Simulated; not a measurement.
# Cd3SeS2: a trial structure relaxed, part 3 of 4

The task: take a trial cell of Cd3SeS2 to zero force and stress.

DFT PBE, scalar-relativistic, plane waves, PAW.

## (4) Full relaxation

The end of the coarse run is made exact in the group found at a tolerance of 0.06 Å and reduced to its primitive cell.

File input.yaml:

```yaml
crystal:
  lattice:
    - [4.2614985409, 0.0, 0.0]
    - [-2.1307492705, 3.6905659946, 0.0]
    - [0.0, 0.0, 20.8374594836]
  atoms:
    - { symbol: Cd, position: [0.3333333333, 0.6666666667, 0.0071140204] }
    - { symbol: Cd, position: [0.3333333333, 0.6666666667, 0.3309038831] }
    - { symbol: Cd, position: [0.3333333333, 0.6666666667, 0.6690649077] }
    - { symbol: Cd, position: [0.6666666667, 0.3333333333, 0.1689281954] }
    - { symbol: Cd, position: [0.6666666667, 0.3333333333, 0.4927073559] }
    - { symbol: Cd, position: [0.6666666667, 0.3333333333, 0.8307741982] }
    - { symbol: Se, position: [0.6666666667, 0.3333333333, 0.6217740895] }
    - { symbol: Se, position: [0.6666666667, 0.3333333333, 0.9598461801] }
    - { symbol: S, position: [0.3333333333, 0.6666666667, 0.1302561684] }
    - { symbol: S, position: [0.3333333333, 0.6666666667, 0.4542032192] }
    - { symbol: S, position: [0.3333333333, 0.6666666667, 0.7922011763] }
    - { symbol: S, position: [0.6666666667, 0.3333333333, 0.2922266059] }
basis:
  ecutwfc: 420
kpoints:
  mp_grid: { grid: [6, 6, 2] }
hamiltonian:
  xc: pbe
scf:
  occupations: { method: gaussian, width: 0.02 }
output:
  forces: true
  stress: true
  eigenvalues: true
relax:
  adjacent_minimum: "off"
  f_tol: 0.01
  max_steps: 80
  cell: { stress_tol: 0.05 }
```

Command:

```
$ dft run input.yaml --threads 1 --pin off --max-ram 2560MiB --backend cpu --events-out ev --progress --plain --runs-dir out
```

The log of the run:

```text
Warning: RAYON_NUM_THREADS=1 ignored (pool sized by the plan → 1); use --threads N
Engine: dft, x86_64-unknown-linux-gnu
Pseudopotentials: kind: paw
Pseudopotential: Cd, paw, valence charge 20, recommended cutoff 420 eV (normal), Cd.paw
Pseudopotential: Se, paw, valence charge 16, recommended cutoff 420 eV (normal), Se.paw
Pseudopotential: S, paw, valence charge 6, recommended cutoff 420 eV (normal), S.paw
Functional definition: PBE
  parameter kappa = 0.804
  parameter beta = 0.06672455060314922
  exchange = pbe_x(kappa = kappa, mu = beta*pi^2/3)
  correlation = pbe_c(beta = beta)
Crystal: 12 atoms, lattice volume = 327.718 Å³
Basis set: ecut = 420 eV, 6363 PW (Γ), exchange–correlation on 60×60×288 points (8 copies of the dense FFT grid, shifted against one another)
Bands: 106, of which v1, the nominal top of the filled ones, is band 88 counted from 1 (87 counted from 0)
Symmetry: 6 space group operations
Space group: P3m1 (ITA 156), of the structure as read, at distance tolerance 6.9e-5 Å
k-points: 14 of 72 (time reversal used)
Non-local potential: Cd, projectors of the file, l = 0: 3, l = 1: 2, l = 2: 2, l = 3: 1
Non-local potential: Se, projectors of the file, l = 0: 2, l = 1: 2, l = 2: 3, l = 3: 1
Non-local potential: S, projectors of the file, l = 0: 2, l = 1: 2, l = 2: 2
PAW form: soft (Blöchl's): semilocal exchange-correlation on the pseudo side does not see the compensation charge
PAW one-centre angular grid: Cd, 590 points (default); XC on 64 Gauss nodes
PAW one-centre angular grid: Se, 590 points (default); XC on 64 Gauss nodes
PAW one-centre angular grid: S, 110 points (default); XC on 64 Gauss nodes
Initial density: superposition of atomic densities (neutral atoms: chi_scale 0, normalization atom), corrected by the library's trained network
Initial wavefunctions: pseudopotential atomic-orbital guess
Functional: x = pbe(κ = 0.804, μ = 0.2195149727645171), c = pbe(β = 0.06672455060314922)
SCF iter   1: F=—  HF=-64080.820127 eV  |F-HF|=—  |Δ(HF+E_count)|=         —  Δρ=7.29e-4  dr2=3.96e-3  ethr=1.77e-3  ⟨swp⟩=6.2  Hψ=5259  notcnv=0  defer=10
preconditioner: auto → Resta (q_TF=auto, 2.460 Å⁻¹)  ε∞=4.5  [insulator: Δε(μ)=0.686 eV  Ē_g=11.377 eV  σ=0.020 eV  W_gap=1.00  n_scr=82 (ndim 8)  ℏωp=21.3 eV  f_vac=0.170  D(μ)=0.00/eV (n_scr^D=0)  ε∞_Penn≈4.5]
SCF iter   2: F=—  HF=-64080.824147 eV  |F-HF|=—  |Δ(HF+E_count)|=   4.02e-3  Δρ=4.06e-4  dr2=1.00e-3  ethr=2.25e-6  ⟨swp⟩=2.0  Hψ=2475  notcnv=0  defer=103
SCF iter   3: F=—  HF=-64080.824253 eV  |F-HF|=—  |Δ(HF+E_count)|=   1.06e-4  Δρ=1.61e-4  dr2=8.79e-5  ethr=5.69e-7  ⟨swp⟩=2.0  Hψ=2187  notcnv=0  defer=103
SCF iter   4: F=—  HF=-64080.823895 eV  |F-HF|=—  |Δ(HF+E_count)|=   3.58e-4  Δρ=7.19e-5  dr2=2.18e-5  ethr=4.99e-8  ⟨swp⟩=2.1  Hψ=2114  notcnv=0  defer=103
SCF iter   5: F=—  HF=-64080.823918 eV  |F-HF|=—  |Δ(HF+E_count)|=   2.35e-5  Δρ=2.28e-5  dr2=2.97e-6  ethr=1.24e-8  ⟨swp⟩=2.0  Hψ=2074  notcnv=0  defer=103
SCF iter   6: F=—  HF=-64080.823920 eV  |F-HF|=—  |Δ(HF+E_count)|=   1.92e-6  Δρ=8.12e-6  dr2=2.93e-7  ethr=1.69e-9  ⟨swp⟩=2.0  Hψ=2217  notcnv=0  defer=103
SCF iter   7: F=-64080.823921 eV  HF=-64080.823921 eV  |F-HF|=4.56e-8  |Δ(HF+E_count)|=   4.32e-7  Δρ=3.41e-6  dr2=5.45e-8  ethr=5.68e-11  ⟨swp⟩=9.2  Hψ=6577  notcnv=0
SCF 1 converged in 7 iterations: F = -64080.823921 eV  dr2 = 5.45e-8
relax step   1: F+E_penalty+E_count = -64080.82392075 eV  Δ(F+E_penalty+E_count) = +0.000e0 eV  max|allowed force component| = 3.459e-2 eV/Å  Δτ_max = 0.0000 Å  P = -0.135 GPa  Ω = 327.718 Å³  (7 SCF iters, dr2 threshold 1.00e-7 eV, accepted)
Crystal: 12 atoms, lattice volume = 326.493 Å³
Basis set: ecut = 420 eV, 6351 PW (Γ), exchange–correlation on 60×60×288 points (8 copies of the dense FFT grid, shifted against one another)
Initial density: handed on by an earlier stage of this run
Initial wavefunctions: those handed on with the density
iter 1 solved again at ethr=2.82e-7 eV; its pass at ethr=3.10e-3 eV (dr2=4.96e-4 eV) is discarded
SCF iter   1: F=—  HF=-64080.825236 eV  |F-HF|=—  |Δ(HF+E_count)|=         —  Δρ=3.07e-4  dr2=3.61e-4  ethr=2.82e-7  ⟨swp⟩=2.1  Hψ=6007  notcnv=0
preconditioner: auto → Resta (q_TF=auto, 2.461 Å⁻¹)  ε∞=4.5  [insulator: Δε(μ)=0.708 eV  Ē_g=11.386 eV  σ=0.020 eV  W_gap=1.00  n_scr=82 (ndim 8)  ℏωp=21.4 eV  f_vac=0.167  D(μ)=0.00/eV (n_scr^D=0)  ε∞_Penn≈4.5]
SCF iter   2: F=—  HF=-64080.825155 eV  |F-HF|=—  |Δ(HF+E_count)|=   8.15e-5  Δρ=1.47e-4  dr2=6.69e-5  ethr=2.05e-7  ⟨swp⟩=2.0  Hψ=1582  notcnv=0
SCF iter   3: F=—  HF=-64080.824733 eV  |F-HF|=—  |Δ(HF+E_count)|=   4.22e-4  Δρ=3.59e-5  dr2=6.91e-6  ethr=3.80e-8  ⟨swp⟩=2.0  Hψ=2380  notcnv=0
SCF iter   4: F=—  HF=-64080.824734 eV  |F-HF|=—  |Δ(HF+E_count)|=   6.83e-7  Δρ=1.28e-5  dr2=1.03e-6  ethr=3.92e-9  ⟨swp⟩=2.0  Hψ=2380  notcnv=0
SCF iter   5: F=—  HF=-64080.824734 eV  |F-HF|=—  |Δ(HF+E_count)|=   1.07e-7  Δρ=4.96e-6  dr2=1.37e-7  ethr=5.84e-10  ⟨swp⟩=2.0  Hψ=2380  notcnv=0
SCF iter   6: F=-64080.824734 eV  HF=-64080.824734 eV  |F-HF|=2.99e-8  |Δ(HF+E_count)|=   1.39e-7  Δρ=2.03e-6  dr2=2.27e-8  ethr=4.25e-11  ⟨swp⟩=4.9  Hψ=4904  notcnv=0
SCF 2 converged in 6 iterations: F = -64080.824734 eV  dr2 = 2.27e-8
relax step   2: F+E_penalty+E_count = -64080.82473410 eV  Δ(F+E_penalty+E_count) = -8.133e-4 eV  max|allowed force component| = 1.932e-2 eV/Å  Δτ_max = 0.0053 Å  P = +0.048 GPa  Ω = 326.493 Å³  energy of the carried Pulay correction = +2.619e-4 eV  (6 SCF iters, dr2 threshold 7.48e-8 eV, accepted)
Crystal: 12 atoms, lattice volume = 326.786 Å³
iter 1 solved again at ethr=4.25e-8 eV; its pass at ethr=3.10e-3 eV (dr2=7.47e-5 eV) is discarded
SCF iter   1: F=—  HF=-64080.825196 eV  |F-HF|=—  |Δ(HF+E_count)|=         —  Δρ=1.63e-4  dr2=6.99e-5  ethr=4.25e-8  ⟨swp⟩=3.0  Hψ=5783  notcnv=0
preconditioner: auto → Resta (q_TF=auto, 2.461 Å⁻¹)  ε∞=4.5  [insulator: Δε(μ)=0.713 eV  Ē_g=11.382 eV  σ=0.020 eV  W_gap=1.00  n_scr=82 (ndim 8)  ℏωp=21.3 eV  f_vac=0.168  D(μ)=0.00/eV (n_scr^D=0)  ε∞_Penn≈4.5]
SCF iter   2: F=—  HF=-64080.825164 eV  |F-HF|=—  |Δ(HF+E_count)|=   3.12e-5  Δρ=7.92e-5  dr2=1.33e-5  ethr=3.97e-8  ⟨swp⟩=2.0  Hψ=2380  notcnv=0
SCF iter   3: F=—  HF=-64080.824800 eV  |F-HF|=—  |Δ(HF+E_count)|=   3.65e-4  Δρ=1.64e-5  dr2=1.15e-6  ethr=7.55e-9  ⟨swp⟩=2.0  Hψ=2380  notcnv=0
SCF iter   4: F=—  HF=-64080.824800 eV  |F-HF|=—  |Δ(HF+E_count)|=   1.16e-7  Δρ=5.15e-6  dr2=1.67e-7  ethr=6.56e-10  ⟨swp⟩=2.0  Hψ=2380  notcnv=0
SCF iter   5: F=-64080.824800 eV  HF=-64080.824800 eV  |F-HF|=4.95e-9  |Δ(HF+E_count)|=   1.17e-8  Δρ=1.83e-6  dr2=2.10e-8  ethr=1.33e-11  ⟨swp⟩=2.8  Hψ=5417  notcnv=0
SCF 3 converged in 5 iterations: F = -64080.824800 eV  dr2 = 2.10e-8
relax step   3: F+E_penalty+E_count = -64080.82479984 eV  Δ(F+E_penalty+E_count) = -6.574e-5 eV  max|allowed force component| = 4.247e-3 eV/Å  Δτ_max = 0.0028 Å  P = +0.003 GPa  Ω = 326.786 Å³  energy of the carried Pulay correction = +1.990e-4 eV  (5 SCF iters, dr2 threshold 2.33e-8 eV, accepted)
Initial wavefunctions: pseudopotential atomic-orbital guess (no wavefunctions were taken with the density)
iter 1 solved again at ethr=9.26e-8 eV; its pass at ethr=3.10e-3 eV (dr2=1.63e-4 eV) is discarded
SCF iter   1: F=—  HF=-64080.825031 eV  |F-HF|=—  |Δ(HF+E_count)|=         —  Δρ=5.34e-6  dr2=3.78e-8  ethr=9.26e-8  ⟨swp⟩=3.1  Hψ=9331  notcnv=0
eigensolver tolerance schedule: the retry pair's looser diagonalisation over-reported the residual by 4305.87 of it (diagonalisation noise at 0.15 of the residual, at the tolerance the schedule requests for it); recorded, not acted on — ethr = c·dr2/N_el stays at c = 1.0e-1
preconditioner: auto → Resta (q_TF=auto, 2.461 Å⁻¹)  ε∞=4.5  [insulator: Δε(μ)=0.711 eV  Ē_g=11.382 eV  σ=0.020 eV  W_gap=1.00  n_scr=82 (ndim 8)  ℏωp=21.3 eV  f_vac=0.168  D(μ)=0.00/eV (n_scr^D=0)  ε∞_Penn≈4.5]
SCF iter   2: F=—  HF=-64080.824634 eV  |F-HF|=—  |Δ(HF+E_count)|=   3.97e-4  Δρ=2.64e-6  dr2=1.54e-8  ethr=2.15e-11  ⟨swp⟩=2.9  Hψ=2787  notcnv=0
SCF iter   3: F=—  HF=-64080.824634 eV  |F-HF|=—  |Δ(HF+E_count)|=   8.67e-9  Δρ=1.12e-6  dr2=4.95e-9  ethr=8.76e-12  ⟨swp⟩=2.0  Hψ=1710  notcnv=0
SCF iter   4: F=—  HF=-64080.824634 eV  |F-HF|=—  |Δ(HF+E_count)|=   4.66e-9  Δρ=3.65e-7  dr2=6.89e-10  ethr=2.81e-12  ⟨swp⟩=2.0  Hψ=2230  notcnv=0
SCF iter   5: F=—  HF=-64080.824634 eV  |F-HF|=—  |Δ(HF+E_count)|=  7.13e-10  Δρ=1.87e-7  dr2=1.20e-10  ethr=1.00e-12  ⟨swp⟩=3.0  Hψ=5130  notcnv=0
SCF iter   6: F=-64080.824634 eV  HF=-64080.824634 eV  |F-HF|=0.00e0  |Δ(HF+E_count)|=  9.46e-11  Δρ=4.02e-8  dr2=6.34e-12  ethr=1.00e-12  ⟨swp⟩=4.0  Hψ=4438  notcnv=0
SCF 4 converged in 6 iterations: F = -64080.824634 eV  dr2 = 6.34e-12
relax step   4: F+E_penalty+E_count = -64080.82463419 eV  Δ(F+E_penalty+E_count) = +1.657e-4 eV  max|allowed force component| = 4.245e-3 eV/Å  Δτ_max = 0.0000 Å  P = +0.003 GPa  Ω = 326.786 Å³  stress off target by 1.61e-2 GPa  SCF on the basis re-selected at this cell (its energy is not comparable with the rows above)  (6 SCF iters)
basis re-selected at this cell: Δ(F+E_penalty+E_count) = +1.657e-4 eV, ΔP = +0.000 GPa vs the last step (what re-selecting the basis moved, of the pressure what is left beyond the Pulay correction that the steps carried, after the strain that the cell walked since its last selection, with what the two solves' SCF thresholds leave and, on support functions, any second-order correction that the steps lacked; it is no measure of the basis error at this ecutwfc). This SCF's stress stands 1.61e-2 GPa from its target on what of the cell is left free (relax.cell.stress_tol is 5.00e-2 GPa) and its largest allowed force component is 4.25e-3 eV/Å (relax.f_tol is 1.00e-2 eV/Å): within both
SCF converged after 6 iterations
Free energy (F): -64080.824634 eV
Harris-Foulkes:  -64080.824634 eV  (|F-HF|=0.00e0)
Internal energy: -64080.824634 eV  (E = F + TS)
E sigma→0 (E₀):  -64080.824634 eV
Fermi energy:    6.966179 eV
--- Per-component energies (eV) ---
  E_band       = -3907.068298
  E_kinetic    = 3688.935429
  E_local      = -30502.733393  (includes V_loc(G=0)·N_el)
  E_nonlocal   = -875.564061
  E_hartree    = 14239.931309
  E_xc         = -1654.606431
  E_vxc        = -1872.107710  (∫ρ·V_xc dr)
  E_paw        = -30725.389144  (= ΣΔE_a)
  E_vpaw       = -2825.460013  (= ΣTr[D̂ρ^β])
  E_aug_tail   = -0.001154  (compensation charges beyond the density's cutoff)
  E_ewald      = -18251.397189
  E_smearing   = -0.000000  (= −TS)
  E_closure    = 0.000000  (closes the sum)
  Σ components = -64080.824634   (vs F -64080.824634, Δ=0.00e0)
--- Forces (eV/Å), atoms counted from 1 ---
  atom   1  Cd     0.00000000     0.00000000    -0.00319482
  atom   2  Cd     0.00000000     0.00000000    -0.00264394
  atom   3  Cd     0.00000000     0.00000000    -0.00311478
  atom   4  Cd    -0.00000000    -0.00000000    -0.00287671
  atom   5  Cd    -0.00000000    -0.00000000    -0.00411031
  atom   6  Cd    -0.00000000    -0.00000000    -0.00404421
  atom   7  Se    -0.00000000    -0.00000000     0.00337306
  atom   8  Se    -0.00000000    -0.00000000     0.00368542
  atom   9  S      0.00000000     0.00000000     0.00222389
  atom  10  S      0.00000000     0.00000000     0.00424536
  atom  11  S      0.00000000     0.00000000     0.00369738
  atom  12  S     -0.00000000    -0.00000000     0.00276035
  max |Σ_I F_I| component: 6.90e-7 eV/Å
--- Stress (GPa, compression-positive) ---
       -0.002861      -0.000000       0.000000
       -0.000000      -0.002861      -0.000000
        0.000000      -0.000000       0.016061
  P = ⅓ Tr σ = 0.0034 GPa (0.034 kbar)
--- Band table (eV; the first three rows and the last of 14) ---
  k-point 0: bands = ["-94.9553", "-94.9494", "-94.9222", "-94.9167", "-94.8607", "-94.8295", "-56.0352", "-56.0214", "-56.0214", "-56.0211", "-56.0208", "-56.0208", "-56.0021", "-55.9883", "-55.9883", "-55.9883", "-55.9882", "-55.9882", "-55.9349", "-55.9349", "-55.9221", "-55.9037", "-55.9037", "-55.8910", "-39.8781", "-39.8728", "-39.8728", "-39.8608", "-39.8608", "-39.8464", "-39.8410", "-39.8410", "-39.8291", "-39.8291", "-5.7344", "-5.6408", "-5.6304", "-5.4583", "-5.4423", "-5.3523", "-1.2244", "-1.2244", "-1.2092", "-1.2092", "-1.2031", "-1.1927", "-1.1927", "-1.1596", "-1.1596", "-1.1273", "-1.1021", "-1.0867", "-1.0867", "-1.0553", "-1.0553", "-0.8778", "-0.8778", "-0.8657", "-0.8657", "-0.8417", "-0.8417", "-0.8175", "-0.8056", "-0.8056", "-0.7906", "-0.7726", "-0.7726", "-0.7436", "-0.7436", "-0.5042", "2.3282", "3.1557", "3.2085", "4.8541", "4.9184", "5.6080", "5.6080", "5.7912", "5.7912", "5.8301", "5.8301", "6.1072", "6.1072", "6.3569", "6.5179", "6.5179", "6.6108", "6.6108", "7.3212", "8.5475", "8.5866", "8.8833", "9.1248", "9.1938", "12.2389", "12.3929", "12.6700", "12.6700", "12.8121", "12.8121", "12.8464", "12.8464", "12.9335", "13.0143", "13.0820", "13.3076"]
  k-point 1: bands = ["-94.9553", "-94.9494", "-94.9222", "-94.9167", "-94.8607", "-94.8295", "-56.0352", "-56.0214", "-56.0214", "-56.0211", "-56.0208", "-56.0208", "-56.0021", "-55.9883", "-55.9883", "-55.9883", "-55.9882", "-55.9882", "-55.9349", "-55.9349", "-55.9221", "-55.9038", "-55.9038", "-55.8909", "-39.8781", "-39.8728", "-39.8728", "-39.8608", "-39.8608", "-39.8464", "-39.8410", "-39.8410", "-39.8291", "-39.8291", "-5.7205", "-5.6924", "-5.5544", "-5.5304", "-5.3974", "-5.3635", "-1.2244", "-1.2244", "-1.2094", "-1.2094", "-1.1966", "-1.1925", "-1.1925", "-1.1640", "-1.1598", "-1.1598", "-1.0866", "-1.0866", "-1.0554", "-1.0554", "-1.0228", "-0.9588", "-0.8769", "-0.8769", "-0.8674", "-0.8674", "-0.8406", "-0.8406", "-0.8060", "-0.8060", "-0.7725", "-0.7725", "-0.7436", "-0.7436", "-0.6140", "-0.5911", "2.5459", "2.5936", "3.9351", "4.0521", "5.6125", "5.6125", "5.7392", "5.7571", "5.7571", "5.8103", "5.8690", "5.8690", "6.0950", "6.0950", "6.5261", "6.5261", "6.6055", "6.6055", "7.8529", "7.8799", "8.8630", "8.9055", "9.1109", "9.1986", "12.2300", "12.5582", "12.6273", "12.6794", "12.6794", "12.7438", "12.7438", "12.8729", "12.9826", "12.9826", "13.1088", "13.1088"]
  k-point 2: bands = ["-94.9553", "-94.9494", "-94.9222", "-94.9167", "-94.8607", "-94.8295", "-56.0352", "-56.0214", "-56.0214", "-56.0211", "-56.0208", "-56.0208", "-56.0021", "-55.9884", "-55.9883", "-55.9883", "-55.9883", "-55.9882", "-55.9350", "-55.9349", "-55.9221", "-55.9038", "-55.9038", "-55.8909", "-39.8781", "-39.8728", "-39.8728", "-39.8608", "-39.8608", "-39.8464", "-39.8410", "-39.8410", "-39.8291", "-39.8291", "-5.6531", "-5.5687", "-5.5593", "-5.4094", "-5.3949", "-5.3165", "-1.1917", "-1.1895", "-1.1730", "-1.1720", "-1.1552", "-1.1547", "-1.1493", "-1.1214", "-1.1171", "-1.0963", "-1.0663", "-1.0519", "-1.0358", "-1.0206", "-1.0088", "-0.8975", "-0.8896", "-0.8759", "-0.8636", "-0.8580", "-0.8497", "-0.8397", "-0.8066", "-0.8015", "-0.7822", "-0.7690", "-0.7402", "-0.7006", "-0.6761", "-0.4532", "2.4897", "3.1838", "3.2177", "4.4122", "4.4332", "4.7474", "5.0146", "5.1842", "5.2925", "5.3318", "5.5363", "5.5833", "5.7867", "5.8803", "5.9107", "6.1890", "6.2832", "6.4064", "8.4924", "9.2161", "9.2447", "9.6969", "9.9725", "10.0306", "11.8460", "11.9257", "12.0178", "12.0798", "12.1469", "12.9127", "12.9736", "13.0262", "13.1066", "13.2149", "13.2709", "13.5565"]
  k-point 13: bands = ["-94.9553", "-94.9494", "-94.9222", "-94.9167", "-94.8606", "-94.8295", "-56.0352", "-56.0216", "-56.0215", "-56.0210", "-56.0210", "-56.0210", "-56.0020", "-55.9885", "-55.9885", "-55.9884", "-55.9884", "-55.9883", "-55.9351", "-55.9351", "-55.9221", "-55.9040", "-55.9039", "-55.8909", "-39.8781", "-39.8728", "-39.8728", "-39.8608", "-39.8608", "-39.8463", "-39.8411", "-39.8410", "-39.8291", "-39.8290", "-5.3034", "-5.2965", "-5.2772", "-5.2710", "-5.2634", "-5.2432", "-1.1419", "-1.1140", "-1.0727", "-1.0577", "-1.0479", "-1.0404", "-1.0074", "-1.0063", "-0.9994", "-0.9884", "-0.9605", "-0.9352", "-0.8825", "-0.8792", "-0.8736", "-0.8728", "-0.8643", "-0.8583", "-0.8492", "-0.8230", "-0.8223", "-0.7928", "-0.7911", "-0.7632", "-0.3994", "-0.3882", "-0.3880", "-0.3767", "-0.3740", "-0.3649", "2.5462", "2.6272", "2.7425", "2.7892", "2.8654", "2.9415", "3.5844", "3.7183", "4.0739", "4.3108", "4.7839", "4.8045", "4.8448", "4.8671", "4.8839", "5.0413", "5.3118", "5.5057", "10.4721", "10.5013", "10.9183", "10.9888", "11.0285", "11.1423", "11.2086", "11.2723", "12.2749", "12.4115", "12.5455", "12.8065", "13.0333", "13.0748", "13.2806", "13.4164", "13.4176", "13.5796"]
--- Relaxed structure (3 steps of the walk, 3 accepted, 1 SCFs on fresh bases) ---
  F+E_penalty+E_count = -64080.82463419 eV   max|allowed force component| = 4.245e-3 eV/Å   (the final SCF, on the basis selected at the relaxed cell)
  cell:  # Å, volume = 326.7859 Å³
    - [4.256820416635088, 2.8835939119145547e-11, -6.878714651970881e-19]
    - [-2.128410208342516, 3.686514620139826, 5.082588125587355e-19]
    - [-3.3634867285411447e-18, 9.27791435192421e-19, 20.82389728841185]
  atoms:
    - { symbol: Cd, position: [0.33333333333333337, 0.6666666666666666, 0.007023872571035238] }
    - { symbol: Cd, position: [0.33333333333333337, 0.6666666666666666, 0.3307825524454904] }
    - { symbol: Cd, position: [0.33333333333333337, 0.6666666666666666, 0.6690104222150836] }
    - { symbol: Cd, position: [0.6666666666666667, 0.33333333333333326, 0.16879720494635098] }
    - { symbol: Cd, position: [0.6666666666666667, 0.33333333333333326, 0.49279227171955703] }
    - { symbol: Cd, position: [0.6666666666666667, 0.33333333333333326, 0.8308180220871906] }
    - { symbol: Se, position: [0.6666666666666667, 0.33333333333333326, 0.6217381190178237] }
    - { symbol: Se, position: [0.6666666666666667, 0.33333333333333326, 0.9597561690760614] }
    - { symbol: S, position: [0.33333333333333337, 0.6666666666666666, 0.1303031936535691] }
    - { symbol: S, position: [0.33333333333333337, 0.6666666666666666, 0.45434148273160463] }
    - { symbol: S, position: [0.33333333333333337, 0.6666666666666666, 0.7922985867590469] }
    - { symbol: S, position: [0.6666666666666667, 0.33333333333333326, 0.29233810287718676] }
```

Run time: 66 s. Hardware: 1 thread of AMD EPYC 9R45 (Zen 5), shared host; peak memory 0.78 GiB.

Step by step:

| step | energy from step 1 (eV/cell) | largest force component (eV/Å) | pressure (GPa) | volume (Å³) |
| --- | --- | --- | --- | --- |
| 1 | 0.0000 | 0.0346 | -0.13 | 327.72 |
| 2 | -0.0008 | 0.0193 | 0.05 | 326.49 |
| 3 | -0.0009 | 0.0042 | 0.00 | 326.79 |
| 4 | -0.0007 | 0.0042 | 0.00 | 326.79 |

Step 1 is the start. Step 4 repeats the geometry before it on a plane-wave basis chosen anew for that cell, so its energy need not be comparable with the rows above.

|  | before | after | change |
| --- | --- | --- | --- |
| a (Å) | 4.261 | 4.257 | -0.1 % |
| b (Å) | 4.261 | 4.257 | -0.1 % |
| c (Å) | 20.837 | 20.824 | -0.1 % |
| volume (Å³/atom) | 27.31 | 27.23 | -0.3 % |
| shortest distance (Å) | 2.566 | 2.567 | +0.1 % |
| space group (0.01 Å) | P3m1 | P3m1 | same |

Forces and stress were held to the start's 6 operations: a distortion of lower symmetry was not tested.

(Continued in part 4 of 4.)
